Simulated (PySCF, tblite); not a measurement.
# C₆H₁₃ClSi₂: changes of charge

What do calculations give for the changes of charge of C₆H₁₃ClSi₂ (`C[SiH2]C#C[Si@H](Cl)C(C)C`)?

Computed with tblite 0.8.0 and PySCF 2.14.0 and routines of our own; the level stands in each step. Atoms count from 0.

### 1 The starting structure

22 atoms, charge 0, multiplicity 1; geometry from: start built from the parent or by distance geometry.

### 2 Optimising the geometry with GFN2-xTB

The job: settings as JSON, then the geometry in Å.

```
{"job": {"kind": "relax", "xc": "GFN2-xTB", "basis": "xTB"}, "charge": 0, "multiplicity": 1}
C      4.533600     0.269800     0.316700
Si     3.203000    -0.885100    -0.295600
C      1.563100    -0.064400    -0.445200
C      0.477200     0.503000    -0.576200
Si    -1.186400     1.333400    -0.699500
Cl    -1.097400     3.157700     0.220100
C     -2.586800     0.317400     0.063900
C     -2.865600    -0.975900    -0.689700
C     -2.347400    -0.020500     1.555600
H      4.249600     0.689500     1.305900
H      5.476200    -0.233200     0.412400
H      4.638200     1.104400    -0.373300
H      3.084700    -2.025000     0.696200
H      3.627400    -1.463400    -1.592400
H     -1.514800     1.625100    -2.134400
H     -3.493100     0.939000     0.031200
H     -3.110300    -0.774500    -1.742700
H     -3.740500    -1.519100    -0.264800
H     -2.023400    -1.663700    -0.661100
H     -1.462300    -0.641700     1.708000
H     -3.225400    -0.535200     1.978200
H     -2.220500     0.901200     2.150200
```

On the command line:

```
> OMP_NUM_THREADS=1 python redox_run.py task.json out
```

This one command runs all jobs of the session in turn.

Standard output:

```text
step      E/eV     max force
  0    -746.97268    2.248
  1    -746.99475    4.513
  2    -747.08264    0.566
  3    -747.09242    0.195
  4    -747.09662    0.140
  5    -747.10242    0.220
  6    -747.10586    0.167
  7    -747.10901    0.108
  8    -747.11150    0.125
  9    -747.11447    0.159
 10    -747.11688    0.145
 11    -747.11851    0.101
 12    -747.11957    0.064
 13    -747.12052    0.092
 14    -747.12151    0.100
 15    -747.12230    0.078
 16    -747.12281    0.049
 17    -747.12321    0.055
 18    -747.12360    0.069
 19    -747.12393    0.052
 20    -747.12416    0.030
 21    -747.12439    0.039
 22    -747.12470    0.062
 23    -747.12514    0.069
 24    -747.12559    0.054
 25    -747.12594    0.041
 26    -747.12623    0.038
 27    -747.12654    0.053
 28    -747.12691    0.057
 29    -747.12732    0.049
 30    -747.12777    0.057
 31    -747.12830    0.050
 32    -747.12886    0.056
 33    -747.12930    0.047
 34    -747.12954    0.028
 35    -747.12968    0.025
 36    -747.12982    0.033
 37    -747.13003    0.045
 38    -747.13030    0.045
 39    -747.13059    0.046
 40    -747.13084    0.037
 41    -747.13104    0.033
 42    -747.13122    0.040
 43    -747.13140    0.033
 44    -747.13157    0.028
 45    -747.13173    0.028
 46    -747.13187    0.033
 47    -747.13202    0.033
 48    -747.13221    0.032
 49    -747.13242    0.044
 50    -747.13262    0.036
 51    -747.13278    0.027
 52    -747.13292    0.022
 53    -747.13306    0.029
 54    -747.13321    0.028
 55    -747.13334    0.028
 56    -747.13343    0.025
 57    -747.13349    0.019
 58    -747.13355    0.018
 59    -747.13360    0.018
 60    -747.13367    0.024
 61    -747.13374    0.022
 62    -747.13380    0.018
 63    -747.13385    0.015
 64    -747.13388    0.017
 65    -747.13393    0.017
 66    -747.13397    0.022
 67    -747.13402    0.017
 68    -747.13405    0.016
 69    -747.13409    0.017
 70    -747.13415    0.027
 71    -747.13423    0.039
 72    -747.13432    0.034
 73    -747.13437    0.016
 74    -747.13439    0.010
```

Step by step: (not every step is listed)

```csv
step,energy from step 0 (eV),largest force (eV/Å)
0,0.0000,2.2476
1,-0.0221,4.5130
2,-0.1100,0.5665
3,-0.1197,0.1953
4,-0.1239,0.1395
5,-0.1297,0.2202
6,-0.1332,0.1670
7,-0.1363,0.1085
8,-0.1388,0.1248
14,-0.1488,0.0998
20,-0.1515,0.0297
26,-0.1535,0.0377
32,-0.1562,0.0563
38,-0.1576,0.0447
44,-0.1589,0.0277
50,-0.1599,0.0359
56,-0.1608,0.0254
62,-0.1611,0.0177
68,-0.1614,0.0157
69,-0.1614,0.0175
70,-0.1615,0.0271
71,-0.1616,0.0385
72,-0.1616,0.0337
73,-0.1617,0.0156
74,-0.1617,0.0101
```

Distances of close pairs at the start and the end, largest changes first:

```csv
bond,before (Å),after (Å),change (Å)
Si1–H12,1.516,1.469,-0.047
Si4–H14,1.501,1.464,-0.036
C0–Si1,1.865,1.897,+0.032
C0–H9,1.111,1.087,-0.025
C7–H17,1.114,1.089,-0.025
Si4–C6,1.891,1.914,+0.023
C2–C3,1.232,1.211,-0.021
C6–C8,1.548,1.529,-0.019
```

The end geometry stands in the next job.

### 3 Harmonic vibrations with GFN2-xTB

The job: settings as JSON, then the geometry in Å.

```
{"job": {"kind": "ir", "xc": "GFN2-xTB", "basis": "xTB"}, "charge": 0, "multiplicity": 1}
C      4.370031     0.297635     0.316657
Si     3.109534    -0.995444    -0.264471
C      1.478825    -0.131286    -0.456731
C      0.431533     0.465039    -0.578228
Si    -1.171316     1.379109    -0.712306
Cl    -0.992544     3.135074     0.294417
C     -2.557538     0.322389     0.078658
C     -2.763879    -0.973549    -0.702644
C     -2.267970     0.006384     1.546280
H      4.088598     0.717952     1.278405
H      5.360649    -0.136308     0.422271
H      4.442032     1.118772    -0.391619
H      2.946134    -2.063067     0.730592
H      3.488924    -1.548994    -1.570296
H     -1.455521     1.685850    -2.115728
H     -3.496036     0.888212     0.038095
H     -3.017786    -0.766232    -1.739634
H     -3.570113    -1.560424    -0.264377
H     -1.856391    -1.573847    -0.687963
H     -1.355647    -0.580923     1.634560
H     -3.086087    -0.566592     1.981744
H     -2.146251     0.919020     2.125895
```

Standard output:

```text
mode    cm-1     km/mol
  1      -5.9      0.17
  2      30.6      0.07
  3      38.6      0.16
  4      59.8      0.48
  5      94.4      0.19
  6     111.5      2.95
  7     120.0      0.33
  8     161.9      5.72
  9     219.3     12.39
 10     224.9      0.19
 11     243.0      2.08
 12     261.8      2.01
 13     277.9      2.78
 14     316.5      5.17
 15     351.0     15.56
 16     402.9     11.15
 17     427.3     28.08
 18     462.8     75.60
 19     509.6     54.23
 20     559.9     12.01
 21     611.8    125.25
 22     635.0    269.97
 23     673.9    260.64
 24     685.9    113.42
 25     754.8     37.65
 26     777.5    260.50
 27     829.6     44.85
 28     833.8     79.70
 29     871.9    489.40
 30     948.2     19.19
 31     949.9      3.82
 32     996.2      0.94
 33    1047.8     19.28
 34    1132.6      1.24
 35    1179.8      1.28
 36    1280.9     10.75
 37    1303.9      0.01
 38    1373.8      7.01
 39    1414.6      3.19
 40    1427.3      1.58
 41    1486.8      0.23
 42    1487.2      0.02
 43    1500.5      0.65
 44    1506.8      2.07
 45    1511.9      3.13
 46    1514.4      3.62
 47    2211.1    391.01
 48    2225.2    241.19
 49    2227.3    282.87
 50    2241.2      3.87
 51    2912.7     50.50
 52    3005.4     18.50
 53    3010.6     91.85
 54    3021.8      5.99
 55    3028.0     62.19
 56    3032.3     17.90
 57    3034.4     31.37
 58    3034.4     39.93
 59    3035.0     47.53
 60    3038.6      2.59
ZPE 434.691  H(298)-E 475.900  G(298)-E 325.977 kJ/mol  S 502.85 J/(mol K)
```

Which atoms move in the most intense modes:

```csv
cm⁻¹,km/mol,atoms
612,125.2,"H14 66 %, C6 11 %"
635,270.0,H14 83 %
674,260.6,"H13 34 %, H12 33 %"
778,260.5,"H12 39 %, H13 39 %, Si1 13 %"
872,489.4,"C3 26 %, C2 26 %, Si1 20 %, Si4 11 %"
2211,391.0,"H12 58 %, H13 37 %"
2225,241.2,"H13 37 %, H14 31 %, H12 29 %"
2227,282.9,"H14 65 %, H13 23 %"
```

### 4 Single point (C6H13ClSi2): PBE0-D3(BJ)/ma-def2-SVP

Geometry: GFN2-xTB.

Settings changed since step 3:

```diff
@@ -1,2 +1,2 @@
-{"job": {"kind": "ir", "xc": "GFN2-xTB", "basis": "xTB"}, "charge": 0, "multiplicity": 1}
+{"job": {"kind": "sp", "xc": "PBE0", "basis": "ma-def2-SVP", "d3": "d3bj", "grid": 2}, "charge": 0, "multiplicity": 1}
 C      4.370031     0.297635     0.316657
```

Standard output:

```text
coarse grid: 19448 points
cycle   1  E = -1274.2869156958  dE =  5.635e-01  |g| = 5.340e-01  |ddm| = 1.459e+01
cycle   2  E = -1274.2720744848  dE =  1.484e-02  |g| = 5.787e-01  |ddm| = 3.308e+00
cycle   3  E = -1274.3654167299  dE = -9.334e-02  |g| = 4.903e-02  |ddm| = 2.512e+00
cycle   4  E = -1274.3655873438  dE = -1.706e-04  |g| = 4.406e-02  |ddm| = 2.646e-01
cycle   5  E = -1274.3660432826  dE = -4.559e-04  |g| = 1.477e-02  |ddm| = 8.514e-02
cycle   6  E = -1274.3660978899  dE = -5.461e-05  |g| = 2.912e-03  |ddm| = 5.302e-02
cycle   7  E = -1274.3661001718  dE = -2.282e-06  |g| = 6.014e-04  |ddm| = 2.145e-02
final grid: 172688 points
cycle   8  E = -1274.5199498148  dE = -3.799e-05  |g| = 8.321e-03  |ddm| = 4.051e-01
cycle   9  E = -1274.5199430394  dE =  6.775e-06  |g| = 9.737e-03  |ddm| = 3.887e-02
cycle  10  E = -1274.5199685374  dE = -2.550e-05  |g| = 5.703e-04  |ddm| = 2.142e-02
cycle  11  E = -1274.5199686191  dE = -8.169e-08  |g| = 1.740e-04  |ddm| = 4.901e-03
cycle  12  E = -1274.5199686267  dE = -7.592e-09  |g| = 4.388e-05  |ddm| = 8.204e-04
converged SCF energy = -1274.5199686267
```

It took 34 s on 1 thread of Arm Neoverse V2, shared host; peak memory 0.77 GiB.

The fields below are evaluated on a grid from the run's orbitals.

Frontier orbitals at PBE0/ma-def2-SVP, with the share of their density that lies nearest to each atom:

```csv
orbital,energy (eV),lies on
HOMO,-7.99,"C2, C3 about 21 % each; C6 17 %; H14 7 %"
LUMO,-0.83,"C2, C3 about 23 % each; Si4 12 %; Cl5 8 %"
```

ELF in a plane through or near 7 of the atoms.

Ten even steps from '0' (0.00) to '9' (1.00):
```
0000000000000000000000000000
0000000000000000000000000000
0000000000000134431000000000
0000000000001578874000000000
0000000000002783286000000000
0000000000000582473000000000
0000047200000048730010000000
0000189700134431153797000000
0000179710577791297999000000
0003556734757084782894000000
0003645717898661168610000000
0000102141967630252440000000
0000003611454302991695000000
0000005984000007996796000000
0000003751000003981251000000
0000000000000000000000000000
0000000000000000000000000000
0000000000000000000000000000
0000000000000000000000000000
0000000000000000000000000000
```
The map spans 15.9 Å across and 11.4 Å up, centred on the molecule. Atoms in the plane (x, y in Å): C2 (-1.5, -0.2), C3 (-0.4, 0.3), Cl5 (1.1, 3.1), C7 (2.7, -1.2), H11 (-4.4, 1.1), H15 (3.5, 0.8), H18 (1.8, -1.7).

On the surface of density 0.002 e/bohr³ the electrostatic potential runs from -0.70 V near C3 to 0.92 V near H12.

### 5 Single point (C₆H₁₃ClSi₂+ (doublet)): PBE0-D3(BJ)/ma-def2-SVP

Geometry: GFN2-xTB, that of another charge or spin state.

Settings changed since step 4:

```diff
@@ -1,2 +1,2 @@
-{"job": {"kind": "sp", "xc": "PBE0", "basis": "ma-def2-SVP", "d3": "d3bj", "grid": 2}, "charge": 0, "multiplicity": 1}
+{"job": {"kind": "sp", "xc": "PBE0", "basis": "ma-def2-SVP", "d3": "d3bj", "grid": 2}, "charge": 1, "multiplicity": 2}
 C      4.370031     0.297635     0.316657
```

Standard output:

```text
final grid: 172688 points
cycle   1  E = -1274.1681132004  dE = -1.005e-10  |g| = 1.897e-05  |ddm| = 1.008e-04
converged SCF energy = -1274.1681132004
```

It took 5 min on 1 thread of Arm Neoverse V2, shared host; peak memory 0.83 GiB.

### 6 Optimising the geometry with GFN2-xTB

This step treats C₆H₁₃ClSi₂+ (doublet), labelled `C[SiH2][C]=[C+][Si@H](Cl)C(C)C` (the label fixes atoms and charge, not where charge and spin sit).

The job: settings as JSON, then the geometry in Å.

```
{"job": {"kind": "relax", "xc": "GFN2-xTB", "basis": "xTB"}, "charge": 1, "multiplicity": 2}
C      4.386300     0.291500     0.311400
Si     3.098800    -0.986800    -0.287500
C      1.496300    -0.138900    -0.453500
C      0.429000     0.479700    -0.598800
Si    -1.174500     1.375300    -0.701000
Cl    -1.003500     3.133300     0.285600
C     -2.557100     0.328200     0.067700
C     -2.752400    -0.964500    -0.697600
C     -2.259000    -0.000500     1.545100
H      4.079200     0.715300     1.283700
H      5.353700    -0.140300     0.415400
H      4.433600     1.112100    -0.391700
H      2.935000    -2.060700     0.747200
H      3.496300    -1.550900    -1.579200
H     -1.463000     1.702800    -2.115200
H     -3.502400     0.890100     0.059100
H     -3.016600    -0.760100    -1.736600
H     -3.573600    -1.571800    -0.267900
H     -1.858500    -1.568000    -0.679600
H     -1.346300    -0.578100     1.643400
H     -3.093600    -0.554100     1.986900
H     -2.149200     0.923900     2.125100
```

Standard output:

```text
step      E/eV     max force
  0    -734.21373    3.390
  1    -734.22816    7.152
  2    -734.45815    0.608
  3    -734.47904    0.425
  4    -734.49727    0.300
  5    -734.50873    0.277
  6    -734.52056    0.297
  7    -734.52612    0.213
  8    -734.53029    0.142
  9    -734.53361    0.138
 10    -734.53659    0.153
 11    -734.53985    0.164
 12    -734.54304    0.113
 13    -734.54539    0.098
 14    -734.54662    0.071
 15    -734.54716    0.067
 16    -734.54751    0.060
 17    -734.54791    0.054
 18    -734.54841    0.052
 19    -734.54890    0.046
 20    -734.54928    0.048
 21    -734.54957    0.042
 22    -734.54988    0.046
 23    -734.55024    0.040
 24    -734.55060    0.044
 25    -734.55095    0.046
 26    -734.55129    0.039
 27    -734.55166    0.044
 28    -734.55207    0.049
 29    -734.55249    0.054
 30    -734.55285    0.041
 31    -734.55309    0.036
 32    -734.55325    0.026
 33    -734.55340    0.031
 34    -734.55357    0.031
 35    -734.55383    0.040
 36    -734.55417    0.047
 37    -734.55454    0.046
 38    -734.55487    0.039
 39    -734.55510    0.030
 40    -734.55526    0.034
 41    -734.55539    0.027
 42    -734.55549    0.019
 43    -734.55558    0.021
 44    -734.55567    0.021
 45    -734.55576    0.027
 46    -734.55584    0.023
 47    -734.55588    0.013
 48    -734.55590    0.013
 49    -734.55594    0.018
 50    -734.55599    0.030
 51    -734.55606    0.035
 52    -734.55613    0.025
 53    -734.55620    0.019
 54    -734.55626    0.019
 55    -734.55633    0.030
 56    -734.55641    0.032
 57    -734.55647    0.020
 58    -734.55651    0.016
 59    -734.55657    0.018
 60    -734.55667    0.042
 61    -734.55686    0.065
 62    -734.55714    0.072
 63    -734.55741    0.051
 64    -734.55760    0.028
 65    -734.55773    0.028
 66    -734.55788    0.042
 67    -734.55808    0.046
 68    -734.55824    0.032
 69    -734.55835    0.019
 70    -734.55843    0.019
 71    -734.55850    0.027
 72    -734.55856    0.024
 73    -734.55860    0.017
 74    -734.55865    0.016
 75    -734.55870    0.020
 76    -734.55877    0.022
 77    -734.55883    0.019
 78    -734.55887    0.013
 79    -734.55889    0.011
 80    -734.55892    0.013
 81    -734.55894    0.013
 82    -734.55896    0.011
 83    -734.55898    0.012
 84    -734.55900    0.013
 85    -734.55904    0.019
 86    -734.55909    0.023
 87    -734.55914    0.021
 88    -734.55918    0.012
 89    -734.55921    0.010
 90    -734.55923    0.010
 91    -734.55926    0.013
 92    -734.55929    0.014
 93    -734.55931    0.011
 94    -734.55932    0.009
```

Step by step: (not every step is listed)

```csv
step,energy from step 0 (eV),largest force (eV/Å)
0,0.0000,3.3903
1,-0.0144,7.1524
2,-0.2444,0.6079
3,-0.2653,0.4250
4,-0.2835,0.2999
5,-0.2950,0.2769
6,-0.3068,0.2968
7,-0.3124,0.2131
8,-0.3166,0.1418
16,-0.3338,0.0604
24,-0.3369,0.0436
32,-0.3395,0.0263
40,-0.3415,0.0335
48,-0.3422,0.0127
56,-0.3427,0.0320
64,-0.3439,0.0285
72,-0.3448,0.0244
80,-0.3452,0.0127
88,-0.3454,0.0117
89,-0.3455,0.0099
90,-0.3455,0.0103
91,-0.3455,0.0133
92,-0.3456,0.0142
93,-0.3456,0.0114
94,-0.3456,0.0093
```

Close pairs (by a distance rule), those that changed most:

```csv
bond,before (Å),after (Å),change (Å)
Si4–C6,1.897,2.072,+0.175
Si1–C2,1.821,1.876,+0.055
C6–C8,1.543,1.497,-0.045
Si4–Cl5,2.023,1.989,-0.034
Si1–H12,1.500,1.468,-0.033
C2–C3,1.242,1.214,-0.028
Si4–H14,1.480,1.457,-0.023
C0–H10,1.064,1.086,+0.021
```

The end geometry stands in the next job.

### 7 Harmonic vibrations with GFN2-xTB

The job: settings as JSON, then the geometry in Å.

```
{"job": {"kind": "ir", "xc": "GFN2-xTB", "basis": "xTB"}, "charge": 1, "multiplicity": 2}
C      4.337693     0.245494     0.282539
Si     3.003764    -1.019211    -0.215562
C      1.387818    -0.084853    -0.400583
C      0.369089     0.563236    -0.525867
Si    -1.163996     1.561582    -0.728567
Cl    -1.255690     3.211141     0.379135
C     -2.534946     0.250877     0.105607
C     -2.608110    -0.975664    -0.750082
C     -2.153509     0.001703     1.532028
H      4.086106     0.722175     1.225746
H      5.298867    -0.246604     0.395931
H      4.437428     1.015716    -0.476959
H      2.738544    -1.953786     0.884534
H      3.262351    -1.619801    -1.522347
H     -1.623040     1.699296    -2.104296
H     -3.440992     0.853286     0.028221
H     -2.824853    -0.745181    -1.789675
H     -3.426241    -1.604315    -0.387022
H     -1.695631    -1.564241    -0.691328
H     -1.246722    -0.593513     1.610482
H     -2.958016    -0.562005     2.013352
H     -2.031555     0.922210     2.096590
```

Standard output:

```text
mode    cm-1     km/mol
  1     -11.7      0.15
  2      36.3      0.07
  3      42.8      0.14
  4      62.9      0.48
  5      89.7      0.30
  6     107.3      0.55
  7     120.8      1.53
  8     167.5     10.36
  9     187.1      1.89
 10     200.3     12.32
 11     206.9     20.41
 12     237.5      1.77
 13     267.3     13.14
 14     298.5     10.18
 15     313.3     58.59
 16     385.1     83.37
 17     396.9     88.01
 18     411.4     30.36
 19     425.0     83.58
 20     538.4     20.20
 21     541.9     57.83
 22     568.9     23.75
 23     600.4    136.73
 24     612.2    166.40
 25     698.5    312.66
 26     715.7     53.42
 27     790.9     32.67
 28     802.6     53.69
 29     835.6     78.18
 30     919.7      7.87
 31     935.5     91.52
 32     944.7      2.66
 33     944.8     10.99
 34    1109.6    955.60
 35    1136.5     21.25
 36    1181.7     23.50
 37    1296.1      5.79
 38    1312.2    337.29
 39    1383.4     79.62
 40    1393.9     90.94
 41    1421.3      7.17
 42    1437.0     51.38
 43    1437.7      4.55
 44    1444.7      7.42
 45    1447.8      0.84
 46    1465.6     16.10
 47    2184.2     13.54
 48    2213.8    105.18
 49    2282.1     85.23
 50    2285.6    133.92
 51    2954.1     11.05
 52    2956.8     14.04
 53    2961.6     28.85
 54    3037.3      8.49
 55    3042.3      2.26
 56    3043.2      8.91
 57    3045.3     36.43
 58    3050.0      6.23
 59    3051.1      2.72
 60    3052.6     13.44
ZPE 424.945  H(298)-E 467.910  G(298)-E 314.052 kJ/mol  S 516.04 J/(mol K)
```

The strongest bands and the atoms that carry them (share of the mass-weighted mode):

```csv
cm⁻¹,km/mol,atoms
600,136.7,"H14 71 %, H13 12 %"
612,166.4,"H14 42 %, H13 28 %, H12 13 %"
698,312.7,"H12 45 %, H13 41 %"
936,91.5,"C8 23 %, C7 23 %, H21 19 %, C6 17 %"
1110,955.6,"C6 25 %, H15 23 %, H20 10 %, H17 10 %"
1312,337.3,"H10 29 %, H11 27 %, H9 26 %, C0 16 %"
2214,105.2,H12 96 %
2286,133.9,H14 93 %
```

### 8 Single point (C6H13ClSi2): PBE0-D3(BJ)/ma-def2-SVP

Geometry: GFN2-xTB, that of another charge or spin state.

Settings changed since step 7:

```diff
@@ -1,2 +1,2 @@
-{"job": {"kind": "ir", "xc": "GFN2-xTB", "basis": "xTB"}, "charge": 1, "multiplicity": 2}
+{"job": {"kind": "sp", "xc": "PBE0", "basis": "ma-def2-SVP", "d3": "d3bj", "grid": 2}, "charge": 0, "multiplicity": 1}
 C      4.337693     0.245494     0.282539
```

Standard output:

```text
coarse grid: 19448 points
cycle   1  E = -1274.2598085424  dE =  5.919e-01  |g| = 5.530e-01  |ddm| = 1.569e+01
cycle   2  E = -1274.2294785567  dE =  3.033e-02  |g| = 6.402e-01  |ddm| = 3.207e+00
cycle   3  E = -1274.3454949336  dE = -1.160e-01  |g| = 6.128e-02  |ddm| = 2.239e+00
cycle   4  E = -1274.3462747302  dE = -7.798e-04  |g| = 3.016e-02  |ddm| = 4.521e-01
cycle   5  E = -1274.3465035318  dE = -2.288e-04  |g| = 7.307e-03  |ddm| = 1.356e-01
cycle   6  E = -1274.3465139166  dE = -1.038e-05  |g| = 4.157e-03  |ddm| = 3.351e-02
cycle   7  E = -1274.3465182032  dE = -4.287e-06  |g| = 9.127e-04  |ddm| = 1.292e-02
final grid: 172688 points
cycle   8  E = -1274.4994380856  dE = -3.446e-05  |g| = 8.217e-03  |ddm| = 3.398e-01
cycle   9  E = -1274.4994278390  dE =  1.025e-05  |g| = 1.026e-02  |ddm| = 4.477e-02
cycle  10  E = -1274.4994556637  dE = -2.782e-05  |g| = 1.783e-03  |ddm| = 2.403e-02
cycle  11  E = -1274.4994564608  dE = -7.971e-07  |g| = 4.387e-04  |ddm| = 3.290e-03
cycle  12  E = -1274.4994565079  dE = -4.711e-08  |g| = 1.308e-04  |ddm| = 2.695e-03
cycle  13  E = -1274.4994565122  dE = -4.318e-09  |g| = 2.776e-05  |ddm| = 3.823e-04
converged SCF energy = -1274.4994565122
```

Run time: 24 s. Hardware: 1 thread of Arm Neoverse V2, shared host; peak memory 0.8 GiB.

(Part 1 of 3 ends here.)
